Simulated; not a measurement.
Debugging a rigid scan of one bond length of C2H5BO, SMILES CC1BO1 (the DFT code, driven from Python).

Script `c2h5bo_scan.py`:
```python
"""Stretching a bond of C2H5BO, the rest held rigid."""

import dft as az
import matplotlib.pyplot as plt
import numpy as np

geometry_ang = [
    ("C", (0.1318, 0.6604, -0.858)),
    ("C", (0.2099, -0.5252, 0.0231)),
    ("B", (-0.5495, -0.4441, 1.4011)),
    ("O", (1.0247, -0.2568, 1.1441)),
    ("H", (-0.8256, 0.5999, -1.5139)),
    ("H", (0.017, 1.6635, -0.2835)),
    ("H", (0.9953, 0.7681, -1.5326)),
    ("H", (0.4586, -1.5047, -0.4186)),
    ("H", (-1.3738, -1.0073, 2.0212)),
]
mol = az.Crystal.molecule()
for symbol, xyz in geometry_ang:
    mol = mol.atom(symbol, xyz)

symbols = [site.symbol for site in mol.cartesian_sites]
start = np.array([site.position_ang for site in mol.cartesian_sites])
axis = (start[4] - start[0]) / np.linalg.norm(start[4] - start[0])
moving = [4]
lengths, energies = [1.023, 1.069, 1.116, 1.162, 1.209, 1.255, 1.302, 1.371], []
for length in lengths:
    xyz = start.copy()
    xyz[moving] += (length - np.linalg.norm(start[4] - start[0])) * axis
    point = az.Crystal.molecule()
    for symbol, place in zip(symbols, xyz):
        point = point.atom(symbol, place.tolist())
    calc = (
        point.calculation()
        .basis(gaussian="def2-SVP")
        .functional("pbe", dispersion="d4")
        .kpoints(2, 2, 2)
    )
    report = calc.run(threads=1).report
    energies.append(report["free_energy_ev"])
    print(f"r = {length:6.3f} A  E = {energies[-1]:.5f} eV  <S^2> = {abs(report['mean_field']['state']['spin_squared']):.3f}")

# quartic fit about the minimum
fit = np.polynomial.Polynomial.fit(lengths, np.array(energies) - min(energies), 4).convert()
roots = [r.real for r in fit.deriv().roots() if abs(r.imag) < 1e-9 and fit.deriv(2)(r.real) > 0]
r_e = min(roots, key=lambda r: abs(r - lengths[int(np.argmin(energies))]))
print(f"minimum of the fit at {r_e:.4f} A, force constant {fit.deriv(2)(r_e):.2f} eV/A^2")
plt.figure(figsize=(4.5, 3))
plt.plot(lengths, np.array(energies) - min(energies), "o-")
plt.xlabel("bond length (A)")
plt.ylabel("E - E(min) (eV)")
plt.tight_layout()
plt.savefig("scan.png", dpi=100)
```

```console
$ python c2h5bo_scan.py
Traceback (most recent call last):
  File "c2h5bo_scan.py", line 39, in <module>
    report = calc.run(threads=1).report
             ~~~~~~~~^^^^^^^^^^^
  ...
dft.RefusalError: invalid value for `basis.gaussian`: such a run doesn't read kpoints; remove what it names
```
(Library frames cut from the traceback.)

Find the fault and give the corrected script.

The fault: a molecule in a Gaussian basis takes no k-points. The correction:

```diff
--- before
+++ after
@@ -36,3 +36,2 @@
         .functional("pbe", dispersion="d4")
-        .kpoints(2, 2, 2)
     )
```

After the fix:

```console
$ python c2h5bo_scan.py
r =  1.023 A  E = -4866.98295 eV  <S^2> = 0.000
r =  1.069 A  E = -4867.10073 eV  <S^2> = 0.000
r =  1.116 A  E = -4867.13393 eV  <S^2> = 0.000
r =  1.162 A  E = -4867.10116 eV  <S^2> = 0.000
r =  1.209 A  E = -4867.01723 eV  <S^2> = 0.000
r =  1.255 A  E = -4866.89816 eV  <S^2> = 0.000
r =  1.302 A  E = -4866.74900 eV  <S^2> = 0.000
r =  1.371 A  E = -4866.49735 eV  <S^2> = 0.000
minimum of the fit at 1.1138 A, force constant 30.95 eV/A^2
```

Total energies depend on the basis set; only differences at equal settings carry meaning. The rest of the molecule is held rigid at a force-field or estimated start geometry, and the basis set is modest; single-reference methods fail as a bond breaks. The orbitals are restricted, so S² is zero by construction. It ran for 12 s on 1 thread of Arm Neoverse V2, with other jobs on the host, peak memory 0.21 GiB.
